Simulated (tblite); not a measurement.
# BAsH2F2 (SMILES FB(F)[AsH2]): GFN1-xTB

Aim: a geometry optimisation of BAsH2F2. Input form: a Python script.

The calculation is run with tblite 0.8.0.

16 further runs of the same task are left out: 16 set aside as unsound or not needed.

## 1. The molecule

The species is BAsH2F2 (6 atoms), meant as a singlet with charge 0. As SMILES, `FB(F)[AsH2]`. The shape comes from GFN2-xTB, which is rough for such elements, and wasn't checked as a minimum. The run starts from this shape.

Bond lengths: F1–B2 1.319 Å, B2–F3 1.320 Å, B2–As4 2.014 Å, As4–H5 1.499 Å, As4–H6 1.499 Å. Angles: F1–B2–F3 113.3°, F1–B2–As4 123.3°, F3–B2–As4 123.3°, B2–As4–H5 92.8°, B2–As4–H6 92.8°, H5–As4–H6 90.6°.

## 2. A structure relaxation at GFN1-xTB

Contents of input.xyz:

```xyz
6

F      1.062910    -1.552530    -0.329520
B      0.044880    -0.848020     0.125550
F     -0.576600    -1.422770     1.138490
As    -0.577910     0.869150    -0.721970
H      0.815010     1.413670    -0.816780
H     -0.768300     1.540500     0.604230
```

Contents of calc.py:

```python
import json
import numpy as np
from tblite.interface import Calculator
from tblite.interface import symbols_to_numbers
from scipy.optimize import minimize

symbols = list(map(str, np.loadtxt("input.xyz", skiprows=2, usecols=0, dtype=str, ndmin=1)))
numbers = np.array(symbols_to_numbers(symbols))
positions = np.loadtxt("input.xyz", skiprows=2, usecols=(1, 2, 3), ndmin=2) / 0.529177210903

calculator = Calculator("GFN1-xTB", numbers, positions, charge=0, uhf=0)
calculator.set("verbosity", 0)
calculator.set("accuracy", 0.01)
last, frames, energies, grads = [None], [], [], []

def fun(x):
    calculator.update(x.reshape(-1, 3))
    last[0] = calculator.singlepoint(last[0])
    return float(last[0].get('energy')), last[0].get('gradient').ravel()

def show(x):
    e, g = fun(x)
    frames.append(x.reshape(-1, 3).tolist())
    energies.append(e)
    grads.append(g.reshape(-1, 3).tolist())
    print(f"{len(energies) - 1:4d} {e:16.9f} {np.abs(g).max():12.3e} {np.linalg.norm(g):12.3e}")

print("step      energy/Eh       max grad     grad norm")
show(positions.ravel())
opt = minimize(fun, positions.ravel(), jac=True, method="BFGS", callback=show, options={"gtol": 3e-05, "maxiter": 500})
print("converged:", opt.success, "-", opt.message)
fun(opt.x)
wfn = last[0]
final = opt.x.reshape(-1, 3)
print("final geometry (angstrom)")
for s, p in zip(symbols, final * 0.529177210903):
    print(f"{s:<2} {p[0]:12.6f} {p[1]:12.6f} {p[2]:12.6f}")
print(f"E(total): {wfn.get('energy') * 2625.4996:.8f} kJ/mol")
eps = np.atleast_2d(wfn.get("orbital-energies")) * 27.211386
occ = np.atleast_2d(wfn.get("orbital-occupations"))
filled = occ.sum(axis=0) if eps.shape[0] == 1 else occ[0]
homo = np.nonzero(filled > 0.5)[0].max()
print(f"HOMO {eps[0, homo]:.4f} eV")
if homo + 1 < eps.shape[1]:
    print(f"LUMO {eps[0, homo + 1]:.4f} eV, gap {eps[0, homo + 1] - eps[0, homo]:.4f} eV")
mu = wfn.get("dipole") * 2.541746
print(f"dipole: {np.linalg.norm(mu):.4f} D, components " + " ".join(f"{c:.4f}" for c in mu))
q = wfn.get("charges")
print("Charges:", " ".join(f"{s}{i + 1}={c:+.4f}" for i, (s, c) in enumerate(zip(symbols, q))))
out = {k: np.asarray(wfn.get(k)).tolist() for k in ("energy", "gradient", "charges", "dipole", "orbital-energies", "orbital-occupations")}
out.update(symbols=symbols, positions=(positions * 0.529177210903).tolist(), final=final.tolist(), frames=frames, step_energies=energies, grads=grads, success=bool(opt.success))
json.dump(out, open("results.json", "w"))
```

On the command line:

```sh
$ python calc.py
```

What it wrote:

```text
step      energy/Eh       max grad     grad norm
   0    -15.222225110    1.703e-02    2.731e-02
   1    -15.222722754    5.641e-03    1.078e-02
   2    -15.222851722    2.633e-03    6.546e-03
   3    -15.222911979    3.036e-03    6.232e-03
   4    -15.222983764    2.502e-03    5.690e-03
   5    -15.223026552    1.897e-03    4.631e-03
   6    -15.223059367    1.486e-03    3.361e-03
   7    -15.223073804    9.939e-04    2.126e-03
   8    -15.223078504    5.056e-04    1.075e-03
   9    -15.223079823    4.048e-04    7.920e-04
  10    -15.223080947    3.522e-04    8.524e-04
  11    -15.223082467    5.112e-04    9.662e-04
  12    -15.223083790    4.170e-04    8.104e-04
  13    -15.223084535    3.011e-04    5.233e-04
  14    -15.223084913    2.909e-04    4.248e-04
  15    -15.223085222    1.879e-04    4.358e-04
  16    -15.223085533    1.599e-04    4.314e-04
  17    -15.223085823    1.295e-04    4.039e-04
  18    -15.223086113    1.938e-04    4.056e-04
  19    -15.223086409    1.861e-04    4.055e-04
  20    -15.223086638    1.369e-04    3.198e-04
  21    -15.223086752    1.077e-04    2.001e-04
  22    -15.223086804    9.512e-05    1.521e-04
  23    -15.223086842    1.086e-04    1.393e-04
  24    -15.223086868    7.089e-05    9.837e-05
  25    -15.223086877    2.109e-05    3.665e-05
converged: True - Optimization terminated successfully.
final geometry (angstrom)
F      1.064069    -1.556204    -0.350422
B      0.063337    -0.823110     0.144301
F     -0.597339    -1.424173     1.137213
As    -0.560335     0.858733    -0.701340
H      0.811050     1.408473    -0.829007
H     -0.780791     1.536281     0.599255
E(total): -39968.20850576 kJ/mol
HOMO -11.6987 eV
LUMO -7.0888 eV, gap 4.6098 eV
dipole: 1.5283 D, components -0.0101 1.5212 -0.1470
Charges: F1=-0.2927 B2=+0.5429 F3=-0.2927 As4=+0.0453 H5=-0.0014 H6=-0.0014
```

Wall time 0.7 s (1 thread of Intel Xeon at 2.70GHz, shared host); peak memory 0.084 GiB.

The path in brief:

```csv
step,energy from the first frame kept (eV),largest force (eV/Å)
0,0.0000,0.9242
2,-0.0171,0.1860
4,-0.0206,0.1830
6,-0.0227,0.1011
8,-0.0232,0.0284
10,-0.0233,0.0260
12,-0.0234,0.0224
14,-0.0234,0.0156
16,-0.0234,0.0131
18,-0.0234,0.0130
20,-0.0234,0.0095
22,-0.0234,0.0049
24,-0.0234,0.0041
25,-0.0234,0.0013
```

After the run. Bond lengths: F1–B2 1.336 Å, B2–F3 1.336 Å, B2–As4 1.983 Å, As4–H5 1.483 Å, As4–H6 1.483 Å. Angles: F1–B2–F3 113.5°, F1–B2–As4 122.9°, F3–B2–As4 122.9°, B2–As4–H5 93.5°, B2–As4–H6 93.5°, H5–As4–H6 92.5°.

## 3. What came out

At GFN1-xTB:

```
               quantity         value
total energy at the end  -15.22309 Eh
          dipole moment        1.53 D
            HOMO energy     -11.70 eV
            LUMO energy      -7.09 eV
          HOMO–LUMO gap       4.61 eV
```

At the final geometry: Bond lengths: F1–B2 1.336 Å, B2–F3 1.336 Å, B2–As4 1.983 Å, As4–H5 1.483 Å, As4–H6 1.483 Å. Angles: F1–B2–F3 113.5°, F1–B2–As4 122.9°, F3–B2–As4 122.9°, B2–As4–H5 93.5°, B2–As4–H6 93.5°, H5–As4–H6 92.5°. The optimisation took 25 steps and changed the energy by -0.023 eV. Mulliken charges run from -0.29 on F3 to +0.54 on B2.
